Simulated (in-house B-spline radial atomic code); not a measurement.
**Yb¹²⁺: density, ELF and screening along the radius**

Aim: the shell structure of Yb¹²⁺ in the radial density, the electron localisation function and the screened nuclear charge, under several settings.

Method: several methods, spin-polarised, as named in each step; spherical all-electron atom at the radial basis limit. Code: in-house B-spline radial atomic code version 1.

### Step 1. What is computed

| Property | Result |
| --- | --- |
| element | ytterbium (Z = 70) |
| charge | +12 |
| electrons | 58 |
| configuration | [Kr] 4d10 4f10 5s2 |
| nucleus | point (non-relativistic runs) or finite (X2C runs) |

The outer shells:

[Kr] 4d10 4f10 5s2
```
[Kr] core
4d [↑↓][↑↓][↑↓][↑↓][↑↓]
4f [↑↓][↑↓][↑↓][↑ ][↑ ][↑ ][↑ ]
5s [↑↓]
```

Where spins are not typed, each open shell is filled with up spins first.

### Step 2. PBE, X2C, [Kr] 4d10 4f10 5s2

Settings, as recorded:

```ini
Z = 70
electrons = 58.0
configuration = [Kr] 4d10 4f10 5s2
hamiltonian = x2c
method = pbe,pbe
spin_polarised = True
nucleus = fermi
rms_radius = 5.3108
mass_number = 174
atomic_mass = 173.938867545
speed_of_light = 137.035999084
```

Started as:

```bash
$ python run_scf.py task.json out
```

One command runs all members of the session, one after another, from task.json.

The program writes no log. Results of the run, from its result record (rounded, main fields):

```text
{
  "status": "converged",
  "scf [iteration, energy, orbital gradient]": [
    [1, -13926.5214088, 2.4],
    [2, -13969.7905099, 1.94],
    [3, -14012.3368383, 0.372],
    [4, -14014.3702027, 0.102],
    [5, -14014.4333857, 0.0306],
    [6, -14014.4412872, 0.0181],
    [7, -14014.4461253, 0.000987],
    [8, -14014.4461411, 1.58e-05],
    [9, -14014.4461411, 4.53e-07]
  ],
  "energy [hartree]": {"total": -14014.4461411, "kinetic": 15582.2829041, "nuclear": -34299.811497, "coulomb": 4991.96883141, "xc": -288.886379636},
  "orbitals [hartree, bohr; first row names the columns]": [
    ["name", "occ", "eps", "<r>", "<r^2>", "<1/r>", "r_max"],
    ["1s up", 1.0, -2252.6994, 0.018893, 0.00049774, 87.639, 0.01146],
    ["1s down", 1.0, -2252.6997, 0.018893, 0.00049774, 87.639, 0.01146],
    ["2s up", 1.0, -389.09526, 0.082592, 0.0081253, 20.37, 0.070431],
    ["2s down", 1.0, -389.0931, 0.082591, 0.008125, 20.37, 0.070431],
    ["2p up", 3.0, -344.91681, 0.073635, 0.0066383, 17.463, 0.057019],
    ["2p down", 3.0, -344.91541, 0.073634, 0.006638, 17.463, 0.057019],
    ["3s up", 1.0, -94.708279, 0.21631, 0.05362, 7.3304, 0.19963],
    ["3s down", 1.0, -94.622242, 0.21619, 0.053558, 7.3359, 0.19957],
    ["3p up", 3.0, -81.318888, 0.2156, 0.053987, 6.5471, 0.19642],
    ["3p down", 3.0, -81.233186, 0.21545, 0.053912, 6.5522, 0.19634],
    ["3d up", 5.0, -64.568089, 0.1961, 0.045119, 6.1268, 0.16025],
    ["3d down", 5.0, -64.502668, 0.19592, 0.045032, 6.1313, 0.16016],
    ["4s up", 1.0, -25.729805, 0.48468, 0.2652, 3.0557, 0.45458],
    ["4s down", 1.0, -25.563438, 0.4849, 0.26544, 3.053, 0.45461],
    ["4p up", 3.0, -21.27439, 0.51195, 0.29791, 2.7321, 0.47436],
    ["4p down", 3.0, -21.112092, 0.5123, 0.29833, 2.7292, 0.47439],
    ["4d up", 5.0, -15.290314, 0.54632, 0.34464, 2.4226, 0.4876],
    ["4d down", 5.0, -15.131389, 0.54713, 0.34574, 2.4185, 0.48773],
    ["4f up", 7.0, -8.6548507, 0.60852, 0.4442, 2.0108, 0.46279],
    ["4f down", 3.0, -8.49729, 0.61259, 0.45106, 2.0016, 0.46402],
    ["5s up", 1.0, -9.512722, 1.0398, 1.2031, 1.3249, 0.98739],
    ["5s down", 1.0, -9.425766, 1.045, 1.215, 1.3161, 0.99104]
  ],
  "sum_r [bohr^k]": {"-1": 505.4684, "1": 22.02225, "2": 13.59065},
  "radius_at_0.001 [bohr]": 2.099,
  "radius_enclosing_fraction [bohr]": {"0.5": 0.3101, "0.9": 0.7785, "0.99": 1.326},
  "slater [hartree]": {
    "F0(4f up,4f up)": 1.4979,
    "F2(4f up,4f up)": 0.74331,
    "F4(4f up,4f up)": 0.47305,
    "F6(4f up,4f up)": 0.34228,
    "F0(4f up,4f down)": 1.4932,
    "F2(4f up,4f down)": 0.74011,
    "F4(4f up,4f down)": 0.47082,
    "F6(4f up,4f down)": 0.34061,
    "F0(4f up,5s up)": 1.0187,
    "G3(4f up,5s up)": 0.15633,
    "F0(4f up,5s down)": 1.0146,
    "F0(4f down,4f down)": 1.4886,
    "F2(4f down,4f down)": 0.73697,
    "F4(4f down,4f down)": 0.46862,
    "F6(4f down,4f down)": 0.33896,
    "F0(4f down,5s up)": 1.0172,
    "F0(4f down,5s down)": 1.0131,
    "G3(4f down,5s down)": 0.15686,
    "F0(5s up,5s up)": 0.86262,
    "F0(5s up,5s down)": 0.8605,
    "F0(5s down,5s down)": 0.8584
  }
}
```

Wall time 0.51 s (1 thread, shared host).

radius_at_0.001 is where the density falls to 0.001 electrons per bohr³.

Fields along the radius, from the same record (one point in 2):

| r (bohr) | 4πr²n (1/bohr) | ELF | screened charge r·V (e) | reduced gradient s | 4πr²(n↑−n↓) |
| --- | --- | --- | --- | --- | --- |
| 0.00320 | 41.39 | 0.9989 | 68.43 | 0.6737 | -0.00006 |
| 0.00478 | 61.57 | 0.9976 | 67.70 | 0.6329 | -0.0001172 |
| 0.00715 | 82.83 | 0.9926 | 66.66 | 0.6375 | -0.0002476 |
| 0.0107 | 96.32 | 0.9648 | 65.22 | 0.6861 | -0.0006046 |
| 0.0160 | 93.61 | 0.7826 | 63.29 | 0.7464 | -0.001567 |
| 0.0239 | 83.35 | 0.3710 | 60.69 | 0.6365 | -0.003703 |
| 0.0357 | 94.71 | 0.4152 | 57.22 | 0.3182 | -0.006687 |
| 0.0535 | 124.3 | 0.7261 | 52.68 | 0.3304 | -0.006528 |
| 0.0799 | 113.5 | 0.5815 | 47.23 | 0.4873 | 0.01192 |
| 0.120 | 97.89 | 0.3711 | 40.76 | 0.2683 | 0.1691 |
| 0.179 | 113.0 | 0.7235 | 33.68 | 0.3217 | 1.051 |
| 0.267 | 65.04 | 0.3585 | 26.82 | 0.5481 | 3.600 |
| 0.400 | 61.01 | 0.5535 | 20.14 | 0.1690 | 6.594 |
| 0.598 | 48.60 | 0.6710 | 14.96 | 0.4893 | 5.896 |
| 0.894 | 14.65 | 0.3066 | 12.66 | 0.8938 | 2.411 |
| 1.34 | 2.521 | 0.1628 | 12.06 | 1.915 | 0.3222 |
| 2.00 | 0.09694 | 0.01110 | 12.00 | 8.558 | 0.007155 |
| 2.99 | 0.0002080 | 0.00001 | 12.00 | 96.67 | 0.00001 |

### Step 3. Hartree-Fock, X2C, [Kr] 4d10 4f10 5s2

The settings differ from step 2 so:

```diff
@@ -4,3 +4,3 @@
 hamiltonian = x2c
-method = pbe,pbe
+method = hf
 spin_polarised = True
```

Result record:

```text
{
  "status": "converged",
  "iterations": 11,
  "energy [hartree]": {"total": -14010.4269251, "kinetic": 15577.8766264, "nuclear": -34297.0988547, "coulomb": 4992.30781841, "exact_exchange": -283.512515243},
  "orbitals [hartree, bohr; first row names the columns]": [
    ["name", "occ", "eps", "<r>"],
    ["1s up", 1.0, -2274.3651, 0.018887],
    ["1s down", 1.0, -2274.3663, 0.018887],
    ["2s up", 1.0, -397.69521, 0.082512],
    ["2s down", 1.0, -397.69057, 0.082509],
    ["2p up", 3.0, -352.22598, 0.073662],
    ["2p down", 3.0, -352.22285, 0.073659],
    ["3s up", 1.0, -98.827957, 0.21573],
    ["3s down", 1.0, -98.673127, 0.2155],
    ["3p up", 3.0, -84.802116, 0.21529],
    ["3p down", 3.0, -84.627191, 0.21496],
    ["3d up", 5.0, -67.283397, 0.19618],
    ["3d down", 5.0, -67.095274, 0.19564],
    ["4s up", 1.0, -27.720443, 0.48484],
    ["4s down", 1.0, -27.376169, 0.48495],
    ["4p up", 3.0, -22.958359, 0.51219],
    ["4p down", 3.0, -22.58528, 0.51268],
    ["4d up", 5.0, -16.536582, 0.54551],
    ["4d down", 5.0, -16.060181, 0.54745],
    ["4f up", 7.0, -9.3236446, 0.60311],
    ["4f down", 3.0, -9.0675668, 0.61041],
    ["5s up", 1.0, -9.6953113, 1.0505],
    ["5s down", 1.0, -9.6107518, 1.057]
  ],
  "sum_r [bohr^k]": {"-1": 505.4104, "1": 21.99554, "2": 13.54581}
}
```

It took 0.91 s on 1 thread, shared host.

Fields along the radius, from the same record (one point in 4):

| r (bohr) | 4πr²n (1/bohr) | ELF | screened charge r·V (e) | reduced gradient s | 4πr²(n↑−n↓) |
| --- | --- | --- | --- | --- | --- |
| 0.00321 | 41.48 | 0.9989 | 68.42 | 0.6723 | -0.0001587 |
| 0.00718 | 83.04 | 0.9926 | 66.65 | 0.6372 | -0.0004852 |
| 0.0161 | 93.47 | 0.7776 | 63.25 | 0.7472 | -0.002437 |
| 0.0360 | 95.25 | 0.4214 | 57.13 | 0.3137 | -0.01026 |
| 0.0805 | 112.9 | 0.5737 | 47.12 | 0.4893 | 0.007629 |
| 0.180 | 113.0 | 0.7268 | 33.57 | 0.3255 | 1.067 |
| 0.403 | 61.37 | 0.5645 | 20.01 | 0.1677 | 6.776 |
| 0.903 | 13.95 | 0.2927 | 12.63 | 0.9201 | 2.244 |
| 2.02 | 0.08859 | 0.01538 | 12.00 | 8.838 | 0.003703 |

### Step 4. M06-L, X2C, [Kr] 4d10 4f10 5s2

The settings differ from step 3 so:

```diff
@@ -4,3 +4,3 @@
 hamiltonian = x2c
-method = hf
+method = m06l
 spin_polarised = True
```

Result record:

```text
{
  "status": "converged",
  "warnings": ["restarted with heavier damping", "states collapsed into the nucleus by a negative tau potential were left out of the aufbau"],
  "iterations": 70,
  "energy [hartree]": {"total": -14014.3501827, "kinetic": 15579.6685774, "nuclear": -34298.3593361, "coulomb": 4993.24533432, "xc": -288.904758379},
  "orbitals [hartree, bohr; first row names the columns]": [
    ["name", "occ", "eps", "<r>"],
    ["1s up", 1.0, -2255.6486, 0.018894],
    ["1s down", 1.0, -2255.649, 0.018894],
    ["2s up", 1.0, -390.66859, 0.082536],
    ["2s down", 1.0, -390.66543, 0.082534],
    ["2p up", 3.0, -346.00989, 0.073652],
    ["2p down", 3.0, -346.00762, 0.07365],
    ["3s up", 1.0, -95.532953, 0.21584],
    ["3s down", 1.0, -95.424101, 0.21568],
    ["3p up", 3.0, -81.902063, 0.21537],
    ["3p down", 3.0, -81.792038, 0.21517],
    ["3d up", 5.0, -64.905924, 0.19619],
    ["3d down", 5.0, -64.819654, 0.19595],
    ["4s up", 1.0, -26.147561, 0.4844],
    ["4s down", 1.0, -25.920928, 0.48477],
    ["4p up", 3.0, -21.588609, 0.51142],
    ["4p down", 3.0, -21.367328, 0.51197],
    ["4d up", 5.0, -15.455346, 0.54573],
    ["4d down", 5.0, -15.237955, 0.54703],
    ["4f up", 7.0, -8.6803634, 0.60643],
    ["4f down", 3.0, -8.4669912, 0.61316],
    ["5s up", 1.0, -9.4809305, 1.0353],
    ["5s down", 1.0, -9.3859853, 1.0443]
  ],
  "sum_r [bohr^k]": {"-1": 505.4352, "1": 21.99598, "2": 13.53491}
}
```

Run time: 6.6 s. Hardware: 1 thread, shared host.

Meta-GGA runs start from a PBE run whose iterations are not counted.

Fields along the radius, from the same record (one point in 4):

| r (bohr) | 4πr²n (1/bohr) | ELF | screened charge r·V (e) | reduced gradient s | 4πr²(n↑−n↓) |
| --- | --- | --- | --- | --- | --- |
| 0.00320 | 41.37 | 0.9989 | 68.43 | 0.6724 | 0.0002162 |
| 0.00715 | 82.85 | 0.9926 | 66.66 | 0.6370 | 0.0002001 |
| 0.0160 | 93.64 | 0.7828 | 63.29 | 0.7473 | -0.001704 |
| 0.0357 | 94.63 | 0.4145 | 57.22 | 0.3177 | -0.007735 |
| 0.0799 | 113.5 | 0.5821 | 47.23 | 0.4889 | 0.01064 |
| 0.179 | 113.3 | 0.7252 | 33.67 | 0.3205 | 1.055 |
| 0.400 | 60.99 | 0.5542 | 20.13 | 0.1661 | 6.681 |
| 0.894 | 14.53 | 0.3033 | 12.66 | 0.9007 | 2.368 |
| 2.00 | 0.08760 | 0.009968 | 12.00 | 8.666 | 0.004784 |

### Step 5. Hartree-Fock, X2C, [Kr] 4d10 4f9 5s2 5d1

The settings differ from step 4 so:

```diff
@@ -2,5 +2,5 @@
 electrons = 58.0
-configuration = [Kr] 4d10 4f10 5s2
+configuration = [Kr] 4d10 4f9 5s2 5d1
 hamiltonian = x2c
-method = m06l
+method = hf
 spin_polarised = True
```

Result record:

```text
{
  "status": "converged",
  "iterations": 11,
  "energy [hartree]": {"total": -14008.11344, "kinetic": 15576.0045034, "nuclear": -34266.1961957, "coulomb": 4964.748261, "exact_exchange": -282.670008622},
  "orbitals [hartree, bohr; first row names the columns]": [
    ["name", "occ", "eps", "<r>"],
    ["1s up", 1.0, -2274.8136, 0.018887],
    ["1s down", 1.0, -2274.815, 0.018887],
    ["2s up", 1.0, -398.18461, 0.082517],
    ["2s down", 1.0, -398.16894, 0.082513],
    ["2p up", 3.0, -352.71025, 0.073668],
    ["2p down", 3.0, -352.6961, 0.073663],
    ["3s up", 1.0, -99.39676, 0.21577],
    ["3s down", 1.0, -99.192317, 0.21547],
    ["3p up", 3.0, -85.371064, 0.21534],
    ["3p down", 3.0, -85.139923, 0.21491],
    ["3d up", 5.0, -67.849447, 0.19624],
    ["3d down", 5.0, -67.596373, 0.19557],
    ["4s up", 1.0, -28.249219, 0.48338],
    ["4s down", 1.0, -27.799735, 0.48365],
    ["4p up", 3.0, -23.470177, 0.51004],
    ["4p down", 3.0, -22.98476, 0.51081],
    ["4d up", 5.0, -17.033163, 0.54146],
    ["4d down", 5.0, -16.412685, 0.54401],
    ["4f up", 7.0, -9.7951938, 0.59097],
    ["4f down", 2.0, -9.4562894, 0.59785],
    ["5s up", 1.0, -9.9555873, 1.0393],
    ["5s down", 1.0, -9.7825605, 1.0445],
    ["5d up", 1.0, -6.6227858, 1.3069]
  ],
  "sum_r [bohr^k]": {"-1": 504.9699, "1": 22.506, "2": 14.71262}
}
```

It took 1.3 s on 1 thread, shared host.

The record's radial tables, every 4th point:

| r (bohr) | 4πr²n (1/bohr) | ELF | screened charge r·V (e) | reduced gradient s | 4πr²(n↑−n↓) |
| --- | --- | --- | --- | --- | --- |
| 0.00338 | 43.85 | 0.9988 | 68.34 | 0.6644 | -0.0004850 |
| 0.00771 | 86.30 | 0.9905 | 66.43 | 0.6429 | -0.001119 |
| 0.0176 | 90.96 | 0.6855 | 62.74 | 0.7479 | -0.003476 |
| 0.0401 | 103.6 | 0.5198 | 56.04 | 0.2817 | -0.004836 |
| 0.0913 | 103.2 | 0.4336 | 45.26 | 0.4747 | 0.1525 |
| 0.208 | 100.2 | 0.7055 | 31.16 | 0.4478 | 2.335 |
| 0.475 | 63.32 | 0.7162 | 17.82 | 0.2827 | 9.286 |
| 1.08 | 7.314 | 0.2210 | 12.41 | 1.026 | 2.168 |
| 2.47 | 0.04202 | 0.003021 | 12.00 | 10.35 | 0.03723 |

### Step 6. Hartree-Fock, non-rel., [Kr] 4d9 4f11 5s2

Settings, as recorded:

```ini
Z = 70
electrons = 58.0
configuration = [Kr] 4d9 4f11 5s2
hamiltonian = nr
method = hf
spin_polarised = True
```

Result record:

```text
{
  "status": "converged",
  "iterations": 10,
  "energy [hartree]": {"total": -13340.2763302, "kinetic": 13340.2762865, "nuclear": -31251.3147155, "coulomb": 4836.05512879, "exact_exchange": -265.293029943},
  "orbitals [hartree, bohr; first row names the columns]": [
    ["name", "occ", "eps", "<r>"],
    ["1s up", 1.0, -2113.9753, 0.02165],
    ["1s down", 1.0, -2113.9744, 0.02165],
    ["2s up", 1.0, -355.3613, 0.091648],
    ["2s down", 1.0, -355.30121, 0.091642],
    ["2p up", 3.0, -339.55416, 0.077706],
    ["2p down", 3.0, -339.49795, 0.077697],
    ["3s up", 1.0, -88.488618, 0.23362],
    ["3s down", 1.0, -88.3163, 0.2333],
    ["3p up", 3.0, -81.229674, 0.22391],
    ["3p down", 3.0, -81.050624, 0.22354],
    ["3d up", 5.0, -67.917035, 0.19747],
    ["3d down", 5.0, -67.709308, 0.1973],
    ["4s up", 1.0, -25.162981, 0.51919],
    ["4s down", 1.0, -24.737795, 0.52004],
    ["4p up", 3.0, -22.11922, 0.5287],
    ["4p down", 3.0, -21.633222, 0.53006],
    ["4d up", 5.0, -16.684292, 0.54599],
    ["4d down", 4.0, -16.218618, 0.54827],
    ["4f up", 7.0, -9.6047793, 0.5908],
    ["4f down", 4.0, -9.2854747, 0.59887],
    ["5s up", 1.0, -9.1031824, 1.1162],
    ["5s down", 1.0, -9.0355969, 1.1228]
  ],
  "sum_r [bohr^k]": {"-1": 446.4474, "1": 22.38466, "2": 14.01184}
}
```

It took 0.79 s on 1 thread, shared host.

Fields along the radius, from the same record (one point in 4):

| r (bohr) | 4πr²n (1/bohr) | ELF | screened charge r·V (e) | reduced gradient s | 4πr²(n↑−n↓) |
| --- | --- | --- | --- | --- | --- |
| 0.00326 | 20.75 | 0.9988 | 68.56 | 0.4198 | -0.00005 |
| 0.00732 | 59.50 | 0.9945 | 66.86 | 0.5008 | -0.0001988 |
| 0.0165 | 89.56 | 0.8701 | 63.47 | 0.6730 | -0.0007083 |
| 0.0371 | 87.82 | 0.3646 | 57.29 | 0.3508 | 0.02113 |
| 0.0834 | 114.3 | 0.6060 | 47.02 | 0.4584 | 0.4713 |
| 0.188 | 109.7 | 0.7128 | 33.13 | 0.3257 | 1.307 |
| 0.422 | 62.00 | 0.5815 | 19.46 | 0.1826 | 7.565 |
| 0.951 | 11.36 | 0.2313 | 12.55 | 0.9851 | 1.508 |
| 2.14 | 0.07065 | 0.03940 | 12.00 | 9.505 | -0.0007383 |

### Step 7. The runs side by side

| run | total energy (hartree) | highest level (eV) | radius holding 50 / 90 / 99 % (bohr) | radius at n = 0.001 (bohr) | ELF minima on the full grid (bohr) |
| --- | --- | --- | --- | --- | --- |
| PBE, X2C, [Kr] 4d10 4f10 5s2 | -14014.4461 | -231.22 | 0.310 / 0.778 / 1.33 | 2.10 | 0.029, 0.12, 0.33 |
| Hartree-Fock, X2C, [Kr] 4d10 4f10 5s2 | -14010.4269 | -246.74 | 0.310 / 0.775 / 1.32 | 2.10 | 0.029, 0.12, 0.33 |
| M06-L, X2C, [Kr] 4d10 4f10 5s2 | -14014.3502 | -230.40 | 0.310 / 0.776 / 1.32 | 2.09 | 0.029, 0.12, 0.33 |
| Hartree-Fock, X2C, [Kr] 4d10 4f9 5s2 5d1 | -14008.1134 | -180.22 | 0.311 / 0.796 / 1.47 | 2.35 | 0.026, 0.11, 0.31 |
| Hartree-Fock, non-rel., [Kr] 4d9 4f11 5s2 | -13340.2763 | -245.87 | 0.315 / 0.782 / 1.37 | 2.17 | 0.030, 0.12, 0.34, 1.2 |

What this shows: In the first run ELF has 3 minima on the grid, which mark the borders between shells. On the record's full grid the screened charge (r times the electrostatic potential) falls from 69.9 near the nucleus to 12.00 at 3.7 bohr; far out it tends to the net charge, 12. The radius that holds 99 % of the electrons runs from 1.32 bohr (M06-L, X2C, [Kr] 4d10 4f10 5s2) to 1.47 bohr (Hartree-Fock, X2C, [Kr] 4d10 4f9 5s2 5d1). The grid is coarse (about 22 % a step), so the places of minima are rough. For X2C runs ELF uses the non-relativistic kinetic energy density, and the fields carry no picture-change correction.
